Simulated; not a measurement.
C₂H₇ClSi₂, SMILES C=C[SiH]([SiH3])Cl: vertical spin-state energies, run with the Python package of the program (0.2.0).

Contents of `c2h7clsi2.xyz`:
```text
12

C    -1.67390   -1.73470    0.10850
C    -0.94630   -0.72320    0.59350
Si    0.74040   -0.32840    0.05990
Si    1.07830    1.87100   -0.58390
Cl    1.84880   -0.73780    1.75550
H    -1.39400   -2.34460   -0.69490
H    -2.69910   -1.84230    0.48880
H    -1.28360   -0.07270    1.38630
H     1.23540   -1.26640   -0.93150
H     2.42440    2.18650   -0.87450
H     0.18430    2.13860   -1.77790
H     0.56240    2.79880    0.50420
```

`spin.py`:
```python
"""Gap between spin states of C2H7ClSi2 at one geometry."""

import dft as az

c2h7clsi2 = az.Crystal.molecule_from_extxyz("c2h7clsi2.xyz")

calculation = (
    c2h7clsi2.calculation()
    .basis(gaussian="6-31G*")
    .functional("hf")
)
found = {}
for unpaired in [0, 2]:
    data = calculation.spin("collinear", total=unpaired).run(threads=1).report
    s = unpaired / 2
    found[unpaired] = data["free_energy_ev"]
    print(f"2S+1 = {unpaired + 1}: E = {found[unpaired]:.5f} eV, <S^2> = {abs(data['mean_field']['state']['spin_squared']):.3f} (pure state {s * (s + 1):.2f})")
lowest = min(found, key=found.get)
for unpaired, e in found.items():
    print(f"multiplicity {unpaired + 1}: {(e - found[lowest]):.3f} eV above the lowest")
```

Which spin state is lowest at this geometry, and how far above lie the others?

In order: multiplicity 1 (+0.00 eV) and multiplicity 3 (+3.19 eV), all at the one geometry.

What the script printed:

```console
$ python spin.py
2S+1 = 1: E = -30398.94693 eV, <S^2> = 0.031 (pure state 0.00)
2S+1 = 3: E = -30395.75771 eV, <S^2> = 2.018 (pure state 2.00)
multiplicity 1: 0.000 eV above the lowest
multiplicity 3: 3.189 eV above the lowest
```

What to keep in mind:
- Total energies depend on the basis set; only differences at equal settings carry meaning.
- The geometry is a force-field or estimated start, not a minimum of this method, and the basis set is short of its limit. All parts are taken at fixed geometry, without zero-point energy.
- Hartree-Fock leaves correlation out, so it favours high-spin states too much.
- The whole script took 11 s on 1 thread of Arm Neoverse V2 (shared host), peak memory 0.41 GiB.

(Lines on the test bed's own set-up are left out of the output.)
